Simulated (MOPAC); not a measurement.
**CH5GaN2 (SMILES [H]/N=[C](/N)[GaH2]): MNDO**

Aim: the vertical ionisation energy of CH5GaN2 at MNDO, from 2 runs. 

Program for the calculation: MOPAC 23.2.5.

### 1 The structure to begin with

The species is CH5GaN2 (9 atoms), meant as a singlet with charge 0. SMILES: `[H]/N=[C](/N)[GaH2]`. The shape was relaxed beforehand at MNDO. This is one conformer, not always the lowest.

Bond lengths: N1–C2 1.275 Å, C2–N3 1.466 Å, C2–Ga4 1.964 Å, N1–H5 1.003 Å, N3–H6 1.010 Å, N3–H7 1.010 Å, Ga4–H8 1.568 Å, Ga4–H9 1.568 Å. Angles: N1–C2–N3 120.7°, N1–C2–Ga4 166.9°, N3–C2–Ga4 72.4°, C2–N1–H5 113.5°, C2–N3–H6 113.3°, C2–N3–H7 113.3°, C2–Ga4–H8 117.9°, C2–Ga4–H9 117.8°, H6–N3–H7 107.4°, H8–Ga4–H9 124.2°.

### 2 Vibrational wavenumbers at MNDO

job.mop reads:

```
MNDO THERMO FORCE SINGLET AUX(PRECISION=6) T=10M THREADS=1
MNDO frequencies
N=[C](N)[GaH2]
N     -0.253997 +1     0.986509 +1    -1.692227 +1
C     -0.235029 +1     0.274469 +1    -0.634818 +1
N      0.964194 +1     0.217335 +1     0.206701 +1
Ga    -0.626703 +1    -0.918898 +1     0.875638 +1
H     -1.126815 +1     0.946663 +1    -2.184662 +1
H      1.227704 +1     1.114638 +1     0.589221 +1
H      1.771255 +1    -0.156341 +1    -0.272695 +1
H     -0.273107 +1    -2.438201 +1     0.720151 +1
H     -1.201038 +1    -0.277113 +1     2.185490 +1
```

Command:

```console
$ mopac job.mop
```

job.out, shortened:

```text
MOPAC v23.2.5
MNDO CALCULATION RESULTS
[...]
           Empirical Formula: C H5 N2 Ga  =     9 atoms
      MOLECULAR POINT GROUP   :   Cs
[...]
 DIPOLE           X         Y         Z       TOTAL
 POINT-CHG.     2.096    -0.334     0.001     2.122
 HYBRID        -1.136     0.514    -0.003     1.247
 SUM            0.960     0.181    -0.002     0.977
          GRADIENT NORM =   0.11078
[...]
          ZERO POINT ENERGY      39.187 KCAL/MOL
[...]
 FREQUENCY           203.86         N 1 -- C 2         +21.4% (136.6%)      0.0%
[...]
 FREQUENCY           312.54         N 1 -- C 2         +19.2% (203.9%)      0.2%
[...]
 FREQUENCY          2016.86         N 1 -- C 2         +48.2% ( 97.4%)     99.6%
[...]
 FREQUENCY          3517.68         N 3 -- H 7         +49.3% ( 71.9%)     97.0%
[...]
 FREQUENCY          3550.55         N 3 -- H 6         +49.6% ( 69.7%)     97.4%
[...]
 FREQUENCY          3581.54         N 1 -- H 5         +99.3% (100.0%)     99.7%
[...]
   TEMP. (K)   PARTITION FUNCTION   H.O.F.    ENTHALPY  HEAT CAPACITY ENTROPY
                                   KCAL/MOL   CAL/MOLE    CAL/K/MOL  CAL/K/MOL
 298.00  VIB.     0.3907D+01                  1603.0839    13.2614     8.0875
         ROT.     0.8767D+05                   888.2803     2.9808    25.5980
         INT.     0.3425D+06                  2491.3642    16.2422    33.6854
         TRA.     0.1189D+28                  1480.4672     4.9680    40.1272
         TOT.                       70.645    3971.8313    21.2102    73.8126
 200.00  VIB.     0.1758D+01                   549.7085     8.0440     3.8702
         ROT.     0.4821D+05                   596.1613     2.9808    24.4093
[...]
           FORCE CONSTANT IN CARTESIAN COORDINATES (Millidynes/A)
    ATOM   CHEMICAL       X               Y               Z
   NUMBER   SYMBOL  FORCE CONSTANT  FORCE CONSTANT  FORCE CONSTANT
      1       N       15.353840        7.421321        0.627129
      2       C       18.733478        6.122650        1.374783
      3       N        5.454871       11.513049        9.794598
      4      Ga        4.919598        2.238659        2.659728
      5       H        2.104036        5.874904        0.412252
      6       H        0.710022        2.928912        4.950608
      7       H        0.707204        2.913489        4.968850
      8       H        0.425028        0.129136        1.009631
      9       H        0.423560        0.128715        1.011521
[...]
 * JOB ENDED NORMALLY *
[...]
```

It took 0.06 s on 1 thread of Intel Xeon 6975P-C (Granite Rapids), shared host.

### 3 The doublet cation: a single-point energy at MNDO

run.mop reads:

```
MNDO DOUBLET CHARGE=1 DISP 1SCF AUX(PRECISION=9) THREADS=1


N     -0.253997 +1     0.986509 +1    -1.692227 +1
C     -0.235029 +1     0.274469 +1    -0.634818 +1
N      0.964194 +1     0.217335 +1     0.206701 +1
Ga    -0.626703 +1    -0.918898 +1     0.875638 +1
H     -1.126815 +1     0.946663 +1    -2.184662 +1
H      1.227704 +1     1.114638 +1     0.589221 +1
H      1.771255 +1    -0.156341 +1    -0.272695 +1
H     -0.273107 +1    -2.438201 +1     0.720151 +1
H     -1.201038 +1    -0.277113 +1     2.185490 +1
```

Command:

```console
$ mopac run.mop
```

run.out, shortened:

```text
MOPAC v23.2.5
MNDO CALCULATION RESULTS
[...]
           Empirical Formula: C H5 N2 Ga  =     9 atoms
      MOLECULAR POINT GROUP   :   Cs
[...]
     SCF FIELD WAS ACHIEVED
[...]
                              SUM =        280.45065 KCAL/MOL = FINAL HEAT OF FORMATION
          TOTAL ENERGY            =       -660.73831 EV
          ELECTRONIC ENERGY       =      -1907.24757 EV
          CORE-CORE REPULSION     =       1246.50926 EV
          COSMO AREA              =        110.50 SQUARE ANGSTROMS
          COSMO VOLUME            =         93.94 CUBIC ANGSTROMS
          IONIZATION POTENTIAL    =         16.570034 EV
          ALPHA SOMO LUMO (EV)    =        -16.570 -5.680
          BETA  SOMO LUMO (EV)    =        -16.732 -8.480
          NO. OF ALPHA ELECTRONS  =         11
          NO. OF BETA  ELECTRONS  =         10
          MOLECULAR WEIGHT        =        114.7989         POINT GROUP:  Cs
[...]
              NET ATOMIC CHARGES AND DIPOLE CONTRIBUTIONS
  ATOM NO.   TYPE          CHARGE      No. of ELECS.   s-Pop       p-Pop
    1          N          -0.033245        5.0332     1.65484     3.37841
    2          C           0.043171        3.9568     1.41840     2.53842
    3          N          -0.260710        5.2607     1.54103     3.71968
    4         Ga           0.590453        2.4095     0.97548     1.43407
    5          H           0.232561        0.7674     0.76744
    6          H           0.205349        0.7947     0.79465
    7          H           0.205255        0.7947     0.79474
    8          H           0.008615        0.9914     0.99139
    9          H           0.008552        0.9914     0.99145
 DIPOLE           X         Y         Z       TOTAL
 POINT-CHG.     0.159     0.783    -1.054     1.323
 HYBRID         0.570     1.215    -1.430     1.961
 SUM            0.728     1.998    -2.485     3.271
[...]
                    (S**2)  =    0.763167
[...]
 * JOB ENDED NORMALLY *
[...]
```

Wall time 0.04 s (1 thread of Intel Xeon 6975P-C (Granite Rapids), shared host).

### 4 Outcome

Level: MNDO.

| quantity | value |
| --- | --- |
| run 2, MNDO: heat of formation | 70.6 kcal/mol |
| run 2, MNDO: lowest harmonic wavenumber | 204 cm⁻¹ |
| run 2, MNDO: highest harmonic wavenumber | 3582 cm⁻¹ |
| run 2, MNDO: zero-point energy | 164.0 kJ/mol |
| doublet cation: total energy | -24.28169 Eh |
| doublet cation: HOMO energy (over α and β) | -16.57 eV |
| doublet cation: LUMO energy (over α and β) | -8.48 eV |
| doublet cation: heat of formation | 280.5 kcal/mol |
| doublet cation: ⟨S²⟩ | 0.763 |
| vertical ionisation energy (to the doublet cation) | 9.098 eV |

Removing an electron at fixed nuclei costs 9.10 eV (878 kJ/mol). All 21 modes (run 2, MNDO) are real, so the shape is a minimum at this level.
